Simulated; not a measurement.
# Ti3Se: a trial structure relaxed, part 3 of 3

Aim: relax Ti3Se from this start, A15 type (Pm-3n, No. 223), and see where it ends.

DFT PBE, scalar-relativistic, plane waves, PAW. Earlier steps stand in the parts before.

### 4 Relaxing cell and atoms

File input.yaml:

```yaml
crystal:
  lattice:
    - [5.0328026914, 0.0, 0.0]
    - [0.0, 5.0328026914, 0.0]
    - [0.0, 0.0, 5.0328026914]
  atoms:
    - { symbol: Ti, position: [0.0, 0.5, 0.25] }
    - { symbol: Ti, position: [0.0, 0.5, 0.75] }
    - { symbol: Ti, position: [0.25, 0.0, 0.5] }
    - { symbol: Ti, position: [0.75, 0.0, 0.5] }
    - { symbol: Ti, position: [0.5, 0.75, 0.0] }
    - { symbol: Ti, position: [0.5, 0.25, 0.0] }
    - { symbol: Se, position: [0.0, 0.0, 0.0] }
    - { symbol: Se, position: [0.5, 0.5, 0.5] }
basis:
  ecutwfc: 420
kpoints:
  mp_grid: { grid: [8, 8, 8] }
hamiltonian:
  xc: pbe
scf:
  occupations: { method: gaussian, width: 0.1 }
output:
  forces: true
  stress: true
  eigenvalues: true
relax:
  adjacent_minimum: "off"
  f_tol: 0.01
  max_steps: 80
  cell: { stress_tol: 0.05 }
```

Run with:

```sh
$ dft run input.yaml --threads 1 --pin off --max-ram 2560MiB --backend cpu --events-out ev --progress --plain --runs-dir out
```

What it wrote:

```text
Warning: RAYON_NUM_THREADS=1 ignored (pool sized by the plan → 1); use --threads N
Engine: dft, x86_64-unknown-linux-gnu
Pseudopotentials: kind: paw
Pseudopotential: Ti, paw, valence charge 12, recommended cutoff 420 eV (normal), Ti.paw
Pseudopotential: Se, paw, valence charge 16, recommended cutoff 420 eV (normal), Se.paw
Functional definition: PBE
  parameter kappa = 0.804
  parameter beta = 0.06672455060314922
  exchange = pbe_x(kappa = kappa, mu = beta*pi^2/3)
  correlation = pbe_c(beta = beta)
Crystal: 8 atoms, lattice volume = 127.476 Å³
Basis set: ecut = 420 eV, 2517 PW (Γ), exchange–correlation on 72×72×72 points (8 copies of the dense FFT grid, shifted against one another)
Bands: 63, of which v1, the nominal top of the filled ones, is band 52 counted from 1 (51 counted from 0)
Symmetry: 48 space group operations
Space group: Pm-3n (ITA 223), of the structure as read, at distance tolerance 5.0e-5 Å
k-points: 35 of 512
Non-local potential: Ti, projectors of the file, l = 0: 3, l = 1: 2, l = 2: 3, l = 3: 1
Non-local potential: Se, projectors of the file, l = 0: 2, l = 1: 2, l = 2: 3, l = 3: 1
PAW form: soft (Blöchl's): semilocal exchange-correlation on the pseudo side does not see the compensation charge
PAW one-centre angular grid: Ti, 590 points (default); XC on 64 Gauss nodes
PAW one-centre angular grid: Se, 590 points (default); XC on 64 Gauss nodes
Initial density: superposition of atomic densities (neutral atoms: chi_scale 0, normalization atom), corrected by the library's trained network
Initial wavefunctions: pseudopotential atomic-orbital guess
Functional: x = pbe(κ = 0.804, μ = 0.2195149727645171), c = pbe(β = 0.06672455060314922)
SCF iter   1: F=—  HF=-25939.189310 eV  |F-HF|=—  |Δ(HF+E_count)|=         —  Δρ=7.09e-3  dr2=4.19e-2  ethr=1.77e-3  ⟨swp⟩=5.8  Hψ=8310  notcnv=0
preconditioner: auto → Kerker (q_TF=auto, 2.637 Å⁻¹)  [metal: Δε(μ)=0.016 eV  Ē_g=5.428 eV  σ=0.100 eV  W_gap=0.09  n_scr=32 (ndim 8)  ℏωp=19.7 eV  f_vac=0.000  D(μ)=11.75/eV (n_scr^D=146)]
SCF iter   2: F=—  HF=-25939.178217 eV  |F-HF|=—  |Δ(HF+E_count)|=   1.11e-2  Δρ=3.05e-3  dr2=8.93e-3  ethr=4.03e-5  ⟨swp⟩=2.0  Hψ=2915  notcnv=0  defer=7
SCF iter   3: F=—  HF=-25939.176386 eV  |F-HF|=—  |Δ(HF+E_count)|=   1.83e-3  Δρ=9.07e-4  dr2=1.35e-3  ethr=8.59e-6  ⟨swp⟩=2.0  Hψ=2623  notcnv=0  defer=7
SCF iter   4: F=—  HF=-25939.176154 eV  |F-HF|=—  |Δ(HF+E_count)|=   2.32e-4  Δρ=2.52e-4  dr2=6.79e-5  ethr=1.29e-6  ⟨swp⟩=2.0  Hψ=2655  notcnv=0  defer=7
SCF iter   5: F=—  HF=-25939.175705 eV  |F-HF|=—  |Δ(HF+E_count)|=   4.49e-4  Δρ=7.28e-5  dr2=5.61e-6  ethr=6.53e-8  ⟨swp⟩=2.8  Hψ=3940  notcnv=0  defer=9
SCF iter   6: F=—  HF=-25939.175704 eV  |F-HF|=—  |Δ(HF+E_count)|=   5.40e-7  Δρ=1.29e-5  dr2=1.97e-7  ethr=5.40e-9  ⟨swp⟩=2.0  Hψ=3694  notcnv=0  defer=9
SCF iter   7: F=-25939.175704 eV  HF=-25939.175704 eV  |F-HF|=3.73e-8  |Δ(HF+E_count)|=   2.56e-7  Δρ=6.53e-6  dr2=3.47e-8  ethr=9.62e-11  ⟨swp⟩=9.6  Hψ=9024  notcnv=0
SCF 1 converged in 7 iterations: F = -25939.175704 eV  dr2 = 3.47e-8
relax step   1: F+E_penalty+E_count = -25939.17570371 eV  Δ(F+E_penalty+E_count) = +0.000e0 eV  max|allowed force component| = 1.388e-17 eV/Å  Δτ_max = 0.0000 Å  P = +0.081 GPa  Ω = 127.476 Å³  (7 SCF iters, dr2 threshold 1.00e-7 eV, accepted)
Crystal: 8 atoms, lattice volume = 127.609 Å³
Initial density: handed on by an earlier stage of this run
Initial wavefunctions: those handed on with the density
iter 1 solved again at ethr=4.80e-8 eV; its pass at ethr=3.10e-3 eV (dr2=5.00e-5 eV) is discarded
SCF iter   1: F=—  HF=-25939.176147 eV  |F-HF|=—  |Δ(HF+E_count)|=         —  Δρ=1.25e-4  dr2=4.50e-5  ethr=4.80e-8  ⟨swp⟩=2.1  Hψ=9440  notcnv=0
preconditioner: auto → Kerker (q_TF=auto, 2.637 Å⁻¹)  [metal: Δε(μ)=0.011 eV  Ē_g=5.476 eV  σ=0.100 eV  W_gap=0.06  n_scr=32 (ndim 8)  ℏωp=19.7 eV  f_vac=0.000  D(μ)=11.70/eV (n_scr^D=146)]
SCF iter   2: F=—  HF=-25939.175723 eV  |F-HF|=—  |Δ(HF+E_count)|=   4.24e-4  Δρ=6.27e-5  dr2=1.31e-5  ethr=4.33e-8  ⟨swp⟩=2.0  Hψ=2423  notcnv=0
SCF iter   3: F=—  HF=-25939.175707 eV  |F-HF|=—  |Δ(HF+E_count)|=   1.63e-5  Δρ=1.91e-5  dr2=1.06e-6  ethr=1.26e-8  ⟨swp⟩=2.0  Hψ=3618  notcnv=0
SCF iter   4: F=—  HF=-25939.175706 eV  |F-HF|=—  |Δ(HF+E_count)|=   3.79e-7  Δρ=8.50e-6  dr2=5.10e-8  ethr=1.02e-9  ⟨swp⟩=2.0  Hψ=3815  notcnv=0
iter 5 did not close the SCF: its close was put off for the readings that it lacked (scf_convergence_deferred on its scf_iter line)
SCF iter   5: F=-25939.175706 eV  HF=-25939.175706 eV  |F-HF|=1.65e-9  |Δ(HF+E_count)|=   9.59e-9  Δρ=1.97e-6  dr2=4.01e-9  ethr=4.90e-11  ⟨swp⟩=2.0  Hψ=3784  notcnv=0
SCF iter   6: F=-25939.175706 eV  HF=-25939.175706 eV  |F-HF|=1.31e-10  |Δ(HF+E_count)|=  7.13e-10  Δρ=5.47e-7  dr2=3.36e-10  ethr=3.86e-12  ⟨swp⟩=1.0  Hψ=6543  notcnv=0
SCF 2 converged in 6 iterations: F = -25939.175706 eV  dr2 = 3.36e-10
relax step   2: F+E_penalty+E_count = -25939.17570637 eV  Δ(F+E_penalty+E_count) = -2.657e-6 eV  max|allowed force component| = 8.384e-17 eV/Å  Δτ_max = 0.0000 Å  P = -0.035 GPa  Ω = 127.609 Å³  energy of the carried Pulay correction = -1.640e-5 eV  (6 SCF iters, dr2 threshold 1.65e-8 eV, accepted)
Initial wavefunctions: pseudopotential atomic-orbital guess (no wavefunctions were taken with the density)
iter 1 solved again at ethr=2.59e-7 eV; its pass at ethr=3.10e-3 eV (dr2=2.70e-4 eV) is discarded
SCF iter   1: F=—  HF=-25939.176149 eV  |F-HF|=—  |Δ(HF+E_count)|=         —  Δρ=2.48e-6  dr2=1.50e-9  ethr=2.59e-7  ⟨swp⟩=3.0  Hψ=12896  notcnv=0
eigensolver tolerance schedule: the retry pair's looser diagonalisation over-reported the residual by 180433.05 of it (diagonalisation noise at an unbounded share of the residual, at the tolerance the schedule requests for it); recorded, not acted on — ethr = c·dr2/N_el stays at c = 1.0e-1
preconditioner: auto → Kerker (q_TF=auto, 2.637 Å⁻¹)  [metal: Δε(μ)=0.011 eV  Ē_g=5.475 eV  σ=0.100 eV  W_gap=0.06  n_scr=32 (ndim 8)  ℏωp=19.7 eV  f_vac=0.000  D(μ)=11.70/eV (n_scr^D=146)]
SCF iter   2: F=—  HF=-25939.175719 eV  |F-HF|=—  |Δ(HF+E_count)|=   4.30e-4  Δρ=1.04e-6  dr2=2.53e-10  ethr=1.44e-12  ⟨swp⟩=3.5  Hψ=5018  notcnv=0
SCF iter   3: F=—  HF=-25939.175719 eV  |F-HF|=—  |Δ(HF+E_count)|=   1.81e-9  Δρ=5.76e-7  dr2=8.74e-11  ethr=1.00e-12  ⟨swp⟩=1.0  Hψ=2205  notcnv=0
iter 4 did not close the SCF: its close was put off for the readings that it lacked (scf_convergence_deferred on its scf_iter line)
SCF iter   4: F=-25939.175719 eV  HF=-25939.175719 eV  |F-HF|=0.00e0  |Δ(HF+E_count)|=  7.53e-10  Δρ=6.34e-8  dr2=4.28e-12  ethr=1.00e-12  ⟨swp⟩=1.0  Hψ=2205  notcnv=0
iter 5 did not close the SCF: its close was put off for the readings that it lacked (scf_convergence_deferred on its scf_iter line)
SCF iter   5: F=-25939.175719 eV  HF=-25939.175719 eV  |F-HF|=1.46e-11  |Δ(HF+E_count)|=  7.28e-12  Δρ=5.26e-8  dr2=1.21e-12  ethr=1.00e-12  ⟨swp⟩=1.0  Hψ=2205  notcnv=0
iter 6 did not close the SCF: its close was put off for the readings that it lacked (scf_convergence_deferred on its scf_iter line)
SCF iter   6: F=-25939.175719 eV  HF=-25939.175719 eV  |F-HF|=3.64e-12  |Δ(HF+E_count)|=  7.28e-12  Δρ=1.76e-8  dr2=1.53e-13  ethr=1.00e-12  ⟨swp⟩=1.0  Hψ=2205  notcnv=0
iter 7 did not close the SCF: its close was put off for the readings that it lacked (scf_convergence_deferred on its scf_iter line)
SCF iter   7: F=-25939.175719 eV  HF=-25939.175719 eV  |F-HF|=7.28e-12  |Δ(HF+E_count)|=  7.28e-12  Δρ=6.45e-9  dr2=2.05e-14  ethr=1.00e-12  ⟨swp⟩=1.0  Hψ=2205  notcnv=0
SCF iter   8: F=-25939.175719 eV  HF=-25939.175719 eV  |F-HF|=1.46e-11  |Δ(HF+E_count)|=    0.00e0  Δρ=2.15e-9  dr2=1.97e-15  ethr=1.00e-12  ⟨swp⟩=2.7  Hψ=5198  notcnv=0
SCF 3 converged in 8 iterations: F = -25939.175719 eV  dr2 = 1.97e-15
relax step   3: F+E_penalty+E_count = -25939.17571891 eV  Δ(F+E_penalty+E_count) = -1.254e-5 eV  max|allowed force component| = 5.707e-17 eV/Å  Δτ_max = 0.0000 Å  P = -0.035 GPa  Ω = 127.609 Å³  stress off target by 3.54e-2 GPa  SCF on the basis re-selected at this cell (its energy is not comparable with the rows above)  (8 SCF iters)
basis re-selected at this cell: Δ(F+E_penalty+E_count) = -1.254e-5 eV, ΔP = -0.000 GPa vs the last step (what re-selecting the basis moved, of the pressure what is left beyond the Pulay correction that the steps carried, after the strain that the cell walked since its last selection, with what the two solves' SCF thresholds leave and, on support functions, any second-order correction that the steps lacked; it is no measure of the basis error at this ecutwfc). This SCF's stress stands 3.54e-2 GPa from its target on what of the cell is left free (relax.cell.stress_tol is 5.00e-2 GPa) and its largest allowed force component is 5.71e-17 eV/Å (relax.f_tol is 1.00e-2 eV/Å): within both
SCF converged after 8 iterations
Free energy (F): -25939.175719 eV
Harris-Foulkes:  -25939.175719 eV  (|F-HF|=1.46e-11)
Internal energy: -25939.117228 eV  (E = F + TS)
E sigma→0 (E₀):  -25939.146473 eV
Entropy (-TS):   -0.058491 eV (-7.311 meV/atom)
Fermi energy:    15.323566 eV
--- Per-component energies (eV) ---
  E_band       = -1395.765137
  E_kinetic    = 1890.752209
  E_local      = -8460.943438  (includes V_loc(G=0)·N_el)
  E_nonlocal   = -1130.399386
  E_hartree    = 3922.621974
  E_xc         = -798.887554
  E_vxc        = -936.307261  (∫ρ·V_xc dr)
  E_paw        = -10118.409065  (= ΣΔE_a)
  E_vpaw       = -604.110877  (= ΣTr[D̂ρ^β])
  E_aug_tail   = -0.000333  (compensation charges beyond the density's cutoff)
  E_ewald      = -11243.851635
  E_smearing   = -0.058491  (= −TS)
  E_closure    = -0.000000  (closes the sum)
  Σ components = -25939.175719   (vs F -25939.175719, Δ=0.00e0)
--- Forces (eV/Å), atoms counted from 1 ---
  atom   1  Ti    -0.00000000     0.00000000     0.00000000
  atom   2  Ti     0.00000000    -0.00000000     0.00000000
  atom   3  Ti     0.00000000    -0.00000000    -0.00000000
  atom   4  Ti    -0.00000000     0.00000000     0.00000000
  atom   5  Ti    -0.00000000    -0.00000000     0.00000000
  atom   6  Ti     0.00000000     0.00000000     0.00000000
  atom   7  Se     0.00000000    -0.00000000     0.00000000
  atom   8  Se    -0.00000000     0.00000000    -0.00000000
  max |Σ_I F_I| component: 2.20e-17 eV/Å
--- Stress (GPa, compression-positive) ---
       -0.035413      -0.000000       0.000000
       -0.000000      -0.035413      -0.000000
        0.000000      -0.000000      -0.035413
  P = ⅓ Tr σ = -0.0354 GPa (-0.354 kbar)
--- Band table (eV; the first three rows and the last of 35) ---
  k-point 0: bands = ["-41.2253", "-41.1617", "-41.1617", "-40.9846", "-40.9846", "-40.9846", "-34.0937", "-34.0937", "-34.0934", "-34.0934", "-34.0903", "-34.0903", "-34.0903", "-34.0902", "-34.0902", "-34.0902", "-18.0415", "-18.0415", "-17.9365", "-17.6317", "-17.6317", "-17.6317", "-17.3726", "-17.3726", "-17.3726", "-17.3593", "-17.3593", "-17.3593", "-17.2930", "-17.2930", "-17.2930", "-16.7901", "-16.7901", "-16.7901", "0.2120", "0.7297", "9.5972", "9.5972", "9.5972", "10.1646", "10.1646", "10.1646", "12.9658", "13.1196", "13.1196", "13.6931", "13.6931", "13.6931", "14.7052", "14.8941", "14.8941", "14.8941", "14.9291", "15.6229", "15.6229", "17.4942", "17.6629", "17.6629", "17.6629", "17.8993", "17.8993", "18.2834", "18.2834"]
  k-point 1: bands = ["-41.2214", "-41.1635", "-41.1566", "-40.9921", "-40.9846", "-40.9846", "-34.0937", "-34.0937", "-34.0934", "-34.0934", "-34.0903", "-34.0903", "-34.0903", "-34.0902", "-34.0902", "-34.0902", "-18.0403", "-18.0190", "-17.9203", "-17.6303", "-17.6303", "-17.6191", "-17.3909", "-17.3909", "-17.3695", "-17.3687", "-17.3390", "-17.3390", "-17.2967", "-17.2967", "-17.2961", "-16.8389", "-16.7901", "-16.7901", "0.2442", "0.7225", "9.5350", "9.6266", "9.6266", "9.9527", "10.1672", "10.1672", "13.0563", "13.2085", "13.3152", "13.7186", "13.7186", "13.8305", "14.7202", "14.8751", "14.8751", "14.8974", "15.0211", "15.6065", "15.6118", "17.1767", "17.4722", "17.6019", "17.6019", "17.8121", "17.9411", "18.1512", "18.2090"]
  k-point 2: bands = ["-41.2114", "-41.1688", "-41.1409", "-41.0133", "-40.9846", "-40.9846", "-34.0937", "-34.0937", "-34.0935", "-34.0935", "-34.0903", "-34.0903", "-34.0903", "-34.0902", "-34.0902", "-34.0902", "-18.0365", "-18.0028", "-17.8236", "-17.6269", "-17.6269", "-17.5850", "-17.4078", "-17.4078", "-17.3956", "-17.3610", "-17.3182", "-17.3182", "-17.3047", "-17.3043", "-17.3043", "-16.9768", "-16.7903", "-16.7903", "0.3307", "0.6967", "9.3732", "9.5571", "9.6947", "9.6947", "10.1805", "10.1805", "13.0903", "13.6164", "13.7815", "13.7815", "13.8142", "14.0580", "14.7607", "14.8085", "14.8085", "14.9016", "15.3159", "15.5115", "15.5365", "16.6077", "17.3575", "17.4682", "17.4682", "17.8020", "17.8481", "17.9725", "18.0550"]
  k-point 34: bands = ["-41.0848", "-41.0848", "-41.0848", "-41.0848", "-41.0848", "-41.0848", "-34.0937", "-34.0937", "-34.0937", "-34.0937", "-34.0902", "-34.0902", "-34.0902", "-34.0902", "-34.0902", "-34.0902", "-17.5901", "-17.5901", "-17.4956", "-17.4956", "-17.4956", "-17.4956", "-17.4956", "-17.4956", "-17.3336", "-17.3336", "-17.3336", "-17.3336", "-17.3332", "-17.3332", "-17.3332", "-17.3332", "-17.3332", "-17.3332", "0.7227", "0.7227", "9.6033", "9.6033", "9.6033", "9.6033", "9.6033", "9.6033", "14.1336", "14.1336", "14.1336", "14.1336", "14.1336", "14.1336", "15.5722", "15.5722", "15.5722", "15.5722", "15.5722", "15.5722", "15.6233", "15.6233", "15.6233", "15.6233", "17.5276", "17.5276", "17.5276", "17.5276", "17.5276"]
--- Relaxed structure (2 steps of the walk, 2 accepted, 1 SCFs on fresh bases) ---
  F+E_penalty+E_count = -25939.17571891 eV   max|allowed force component| = 5.707e-17 eV/Å   (the final SCF, on the basis selected at the relaxed cell)
  cell:  # Å, volume = 127.6092 Å³
    - [5.034550071916267, -8.526252357964326e-36, 8.024708101613481e-36]
    - [-8.526252357964326e-36, 5.034550071916267, 0.0]
    - [8.024708101613481e-36, 0.0, 5.034550071916267]
  atoms:
    - { symbol: Ti, position: [-1.390188093018205e-35, 0.5, 0.25] }
    - { symbol: Ti, position: [-2.22729060064207e-35, 0.5, 0.75] }
    - { symbol: Ti, position: [0.25, 6.215984394409356e-36, 0.5] }
    - { symbol: Ti, position: [0.75, 7.411845119586307e-36, 0.5] }
    - { symbol: Ti, position: [0.5, 0.75, -3.051936225712009e-36] }
    - { symbol: Ti, position: [0.5, 0.25, -1.856075500535059e-36] }
    - { symbol: Se, position: [2.3568421792029063e-35, -2.5536609235549465e-36, -1.4574552588094085e-36] }
    - { symbol: Se, position: [0.5, 0.5, 0.5] }
```

Run time: 34 s. Hardware: 1 thread of Intel Xeon 6975P-C (Granite Rapids), shared host; peak memory 0.56 GiB.

Relaxation path:

```
step  energy from step 1 (eV/cell)  largest force component (eV/Å)  pressure (GPa)  volume (Å³)
   1                        0.0000                          0.0000            0.08       127.48
   2                        0.0000                          0.0000           -0.04       127.61
   3                        0.0000                          0.0000           -0.04       127.61
```

Step 1 is the start. Step 3 repeats the geometry before it on a plane-wave basis chosen anew for that cell, so its energy need not be comparable with the rows above.

|  | before | after | change |
| --- | --- | --- | --- |
| a (Å) | 5.033 | 5.035 | 0.0 % |
| b (Å) | 5.033 | 5.035 | 0.0 % |
| c (Å) | 5.033 | 5.035 | 0.0 % |
| volume (Å³/atom) | 15.93 | 15.95 | +0.1 % |
| shortest distance (Å) | 2.516 | 2.517 | 0.0 % |
| space group (0.01 Å) | Pm-3n | Pm-3n | same |

Forces and stress were held to the start's 48 operations: a distortion of lower symmetry was not tested.

### 5 Results

The summary covers parts 1 to 3. Changes of volume or cell count from the first structure of part 1.

Formation energies count from the elements, computed with the same settings in runs not shown here.

| quantity | value |
| --- | --- |
| cell | a = 5.035 Å, b = 5.035 Å, c = 5.035 Å, α = 90.00°, β = 90.00°, γ = 90.00° |
| space group | Pm-3n (No. 223) |
| volume | 15.95 Å³/atom |
| gap on the mesh | none (metal) |
| formation energy from the elements | -0.373 eV/atom |

**Reading.** The space group stayed Pm-3n, and from the first guess the volume went from 17.92 to 15.95 Å³/atom. With -0.37 eV/atom it lies under the elements, which doesn't yet make it stable against other compounds of them.
